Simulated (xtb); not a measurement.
**One shape, several levels: doublet C4H10Si+**

Wanted: a comparison of 3 runs (GFN2-xTB, GFN0-xTB, GFN1-xTB) of doublet C4H10Si+. 

The calculation is run with xtb 6.7.1.

5 further runs of the same task are left out: 5 set aside as unsound or not needed.

**1. The molecule**

C4H10Si+: 15 atoms, total charge +1, spin state doublet. As SMILES of the parent species, `C=CC(C)[SiH3]`. The coordinates come from a GFN2-xTB relaxation. This is one conformer, not always the lowest. That shape belongs to the parent species and isn't relaxed for this state.

Bond lengths: C1–C2 1.321 Å, C2–C3 1.490 Å, C3–C4 1.528 Å, C3–Si5 1.917 Å, C1–H6 1.077 Å, C1–H7 1.078 Å, C2–H8 1.083 Å, C3–H9 1.095 Å, C4–H10 1.088 Å, C4–H11 1.090 Å, C4–H12 1.088 Å, Si5–H13 1.462 Å, Si5–H14 1.464 Å, Si5–H15 1.465 Å. Some angles: C1–C2–C3 125.1°, C2–C3–C4 111.0°, C2–C3–Si5 109.0°, C4–C3–Si5 111.3°, C1–C2–H8 119.9°, C3–C2–H8 115.0°, C2–C1–H6 122.2°, C2–C1–H7 121.6°, C2–C3–H9 108.6°, C4–C3–H9 108.6°.

**2. Energy and forces at GFN2-xTB (run 1)**

.CHRG

```
1
```

.UHF

```
1
```

struc.xyz

```xyz
15
start
C     -1.40019     1.66651     0.73704
C     -1.03857     0.58556     0.06881
C      0.20169    -0.20119     0.31956
C     -0.09342    -1.70064     0.32152
Si     1.50699     0.25011    -1.00953
H     -2.29884     2.21178     0.50356
H     -0.80699     2.05317     1.55011
H     -1.65661     0.22089    -0.74234
H      0.59923     0.07743     1.30088
H     -0.49396    -2.01631    -0.64008
H     -0.82513    -1.94626     1.09089
H      0.81197    -2.27146     0.51714
H      1.81022     1.67701    -0.90926
H      0.97222    -0.05788    -2.33729
H      2.71138    -0.54872    -0.77101
```

Started as:

```
$ xtb --gfn 2 --grad --json -P 1 -- struc.xyz > xtb.out 2> xtb.err
```

Output:

```text
* xtb version 6.7.1
[...]
          :  # basis functions                  36          :
[...]
          :  # electrons                        29          :
[...]
          :  Hamiltonian                  GFN2-xTB          :
[...]
          :  net charge                          1          :
          :  unpaired electrons                  1          :
[...]
   *** convergence criteria satisfied after 13 iterations ***
[...]
         ::                     SUMMARY                     ::
         :::::::::::::::::::::::::::::::::::::::::::::::::::::
         :: total energy             -14.873974465597 Eh    ::
         :: gradient norm              0.095679007029 Eh/a0 ::
         :: HOMO-LUMO gap              4.589964213926 eV    ::
         ::.................................................::
         :: SCC energy               -15.117523714064 Eh    ::
         :: -> isotropic ES            0.100964533871 Eh    ::
         :: -> anisotropic ES         -0.009617993743 Eh    ::
         :: -> anisotropic XC          0.010348344423 Eh    ::
         :: -> dispersion             -0.007825288016 Eh    ::
         :: repulsion energy           0.243549248467 Eh    ::
         :: add. restraining           0.000000000000 Eh    ::
         :: total charge               1.000000000000 e     ::
         :::::::::::::::::::::::::::::::::::::::::::::::::::::
[...]
        15        1.0000           -0.5839624             -15.8904 (HOMO)
        16                         -0.4152843             -11.3005 (LUMO)
[...]
     #   Z          covCN         q      C6AA      α(0)
     1   6 C        2.837    -0.038    28.942     8.816
     2   6 C        2.922    -0.009    28.232     8.713
     3   6 C        3.752    -0.057    21.652     6.636
     4   6 C        3.771    -0.126    22.956     6.828
     5  14 Si       3.678     0.530    96.577    18.829
     6   1 H        0.926     0.123     1.589     1.971
     7   1 H        0.926     0.104     1.748     2.068
     8   1 H        0.925     0.093     1.853     2.129
     9   1 H        0.924     0.097     1.810     2.104
    10   1 H        0.925     0.090     1.881     2.145
    11   1 H        0.925     0.128     1.550     1.947
    12   1 H        0.925     0.087     1.909     2.160
    13   1 H        0.919    -0.013     3.301     2.842
    14   1 H        0.918    -0.010     3.235     2.813
[...]
molecular dipole:
                 x           y           z       tot (Debye)
 q only:        0.546       0.290      -0.340
   full:        0.314       0.248      -0.083       1.039
molecular quadrupole (traceless):
[...]
          | TOTAL ENERGY              -14.873974465597 Eh   |
          | GRADIENT NORM               0.095679007029 Eh/α |
          | HOMO-LUMO GAP               4.589964213926 eV   |
           -------------------------------------------------
[...]
```

Standard error:

```text
normal termination of xtb
```

Run time: 0.039 s. Hardware: 1 thread of AMD EPYC 9R45 (Zen 5), shared host.

**3. Energy and gradient at GFN0-xTB (run 2)**

struc.tmol

```
$coord
     -2.645975622440      3.149247483950      1.392803742894  c
     -1.962612861253      1.106548029536      0.130032054635  c
      0.381138862076     -0.380193999013      0.603880880385  c
     -0.176538214563     -3.213743836584      0.607584743590  c
      2.847798372550      0.472639401030     -1.907735214593  si
     -4.344178004335      4.179658447925      0.951590487317  h
     -1.524990085312      3.879928987298      2.929283363044  h
     -3.130539195316      0.417421603669     -1.402819291355  h
      1.132380585660      0.146321493830      2.458306921003  h
     -0.933449116520     -3.810273682344     -1.209575897850  h
     -1.559269717212     -3.677898367314      2.061483332093  h
      1.534400921412     -4.292437303042      0.977252968089  h
      3.420820025320      3.169089608259     -1.718252376077  h
      1.837229532884     -0.109377348093     -4.416837973827  h
      5.123765619788     -1.036930519105     -1.456997739348  h
$end
```

Started as:

```
$ xtb struc.tmol --json --chrg 1 --uhf 1 --gfn 0 --grad --parallel 1 > run.log 2> xtb.err
```

Output, shortened:

```text
* xtb version 6.7.1
[...]
          :  # basis functions                  46          :
[...]
          :  # electrons                        29          :
[...]
 Zeroth order Hamiltonian       ...        0 min,  0.000 sec ( 12.030%)
[...]
         ::                     SUMMARY                     ::
         :::::::::::::::::::::::::::::::::::::::::::::::::::::
         :: total energy             -14.095632472742 Eh    ::
         :: gradient norm              0.082057120574 Eh/a0 ::
         :: HOMO-LUMO gap              4.244795029472 eV    ::
         ::.................................................::
         :: H0 energy                -15.639911991641 Eh    ::
         :: repulsion energy           0.259127437418 Eh    ::
         :: electrostat energy         1.288821714715 Eh    ::
         :: -> Gsolv                   0.000000000000 Eh    ::
         ::    -> Gsasa                0.000000000000 Eh    ::
         ::    -> Gshift               0.000000000000 Eh    ::
         :: dispersion energy         -0.003669633233 Eh    ::
         :: short-range corr.          0.000000000000 Eh    ::
         :: add. restraining           0.000000000000 Eh    ::
         :: total charge               1.000000000000 e     ::
         :::::::::::::::::::::::::::::::::::::::::::::::::::::
[...]
        15        1.0000           -0.4166074             -11.3365 (HOMO)
        16                         -0.2606141              -7.0917 (LUMO)
[...]
          | TOTAL ENERGY              -14.095632472742 Eh   |
          | GRADIENT NORM               0.082057120574 Eh/α |
          | HOMO-LUMO GAP               4.244795029472 eV   |
           -------------------------------------------------
[...]
```

Standard error:

```text
normal termination of xtb
```

Wall time 0.034 s (1 thread of AMD EPYC 9R45 (Zen 5), shared host).

**4. Energy and gradient at GFN1-xTB (run 3)**

mol.coord

```
$coord
     -2.645975622440      3.149247483950      1.392803742894  c
     -1.962612861253      1.106548029536      0.130032054635  c
      0.381138862076     -0.380193999013      0.603880880385  c
     -0.176538214563     -3.213743836584      0.607584743590  c
      2.847798372550      0.472639401030     -1.907735214593  si
     -4.344178004335      4.179658447925      0.951590487317  h
     -1.524990085312      3.879928987298      2.929283363044  h
     -3.130539195316      0.417421603669     -1.402819291355  h
      1.132380585660      0.146321493830      2.458306921003  h
     -0.933449116520     -3.810273682344     -1.209575897850  h
     -1.559269717212     -3.677898367314      2.061483332093  h
      1.534400921412     -4.292437303042      0.977252968089  h
      3.420820025320      3.169089608259     -1.718252376077  h
      1.837229532884     -0.109377348093     -4.416837973827  h
      5.123765619788     -1.036930519105     -1.456997739348  h
$end
```

Started as:

```
$ xtb --chrg 1 --uhf 1 --gfn 1 --grad -- mol.coord > run.log 2> xtb.err
```

Output:

```text
* xtb version 6.7.1
[...]
          :  # basis functions                  46          :
[...]
          :  # electrons                        29          :
[...]
          :  Hamiltonian                  GFN1-xTB          :
[...]
          :  net charge                          1          :
          :  unpaired electrons                  1          :
[...]
   *** convergence criteria satisfied after 11 iterations ***
[...]
         ::                     SUMMARY                     ::
         :::::::::::::::::::::::::::::::::::::::::::::::::::::
         :: total energy             -15.155270932621 Eh    ::
         :: gradient norm              0.088242974034 Eh/a0 ::
         :: HOMO-LUMO gap              4.574492329130 eV    ::
         ::.................................................::
         :: SCC energy               -15.385281698035 Eh    ::
         :: -> electrostatic           0.098304522523 Eh    ::
         :: repulsion energy           0.235676690478 Eh    ::
         :: dispersion energy         -0.005665925065 Eh    ::
         :: halogen bond corr.         0.000000000000 Eh    ::
         :: add. restraining           0.000000000000 Eh    ::
         :: total charge               1.000000000000 e     ::
         :::::::::::::::::::::::::::::::::::::::::::::::::::::
[...]
        15        1.0000           -0.6193144             -16.8524 (HOMO)
        16                         -0.4512049             -12.2779 (LUMO)
[...]
     #   Z sym  total        # sym  WBO       # sym  WBO       # sym  WBO
 ---------------------------------------------------------------------------
     1   6 c    3.873 --     2 c    1.695     7 h    0.972     6 h    0.966
                             3 c    0.103
     2   6 c    3.969 --     1 c    1.695     3 c    1.141     8 h    0.962
                             5 si   0.112
     3   6 c    3.876 --     2 c    1.141     4 c    0.990     9 h    0.906
                             5 si   0.668     1 c    0.103
     4   6 c    3.981 --     3 c    0.990    12 h    0.970    10 h    0.966
                            11 h    0.923
     5  14 si   3.721 --    13 h    0.911    14 h    0.908    15 h    0.902
                             3 c    0.668     2 c    0.112
     6   1 h    0.993 --     1 c    0.966
     7   1 h    0.995 --     1 c    0.972
     8   1 h    0.994 --     2 c    0.962
[...]
          | TOTAL ENERGY              -15.155270932621 Eh   |
          | GRADIENT NORM               0.088242974034 Eh/α |
          | HOMO-LUMO GAP               4.574492329130 eV   |
           -------------------------------------------------
[...]
```

Standard error:

```text
normal termination of xtb
```

Wall time 0.038 s (1 thread of AMD EPYC 9R45 (Zen 5), shared host).

**5. All runs side by side**

```
run     level  energy (Eh)  HOMO energy (eV)  LUMO energy (eV)  dispersion energy (kJ/mol)  wall time
  1  GFN2-xTB   -14.873974            -15.89            -11.30                      -20.55    0.039 s
  2  GFN0-xTB   -14.095632            -11.34             -7.09                       -9.63    0.034 s
  3  GFN1-xTB   -15.155271            -16.85            -12.28                      -14.88    0.038 s
```

**6. Outcome**

```
                          quantity          value
               run 3: total energy   -15.15527 Eh
run 3: HOMO energy (partly filled)      -16.85 eV
                run 3: LUMO energy      -12.28 eV
          run 3: dispersion energy  -14.88 kJ/mol
   run 3: largest force on an atom     2.950 eV/Å
```

Force-field and semi-empirical energies have zeros of their own, so their totals don't compare. All runs together took 0.11 s, the longest 0.039 s.
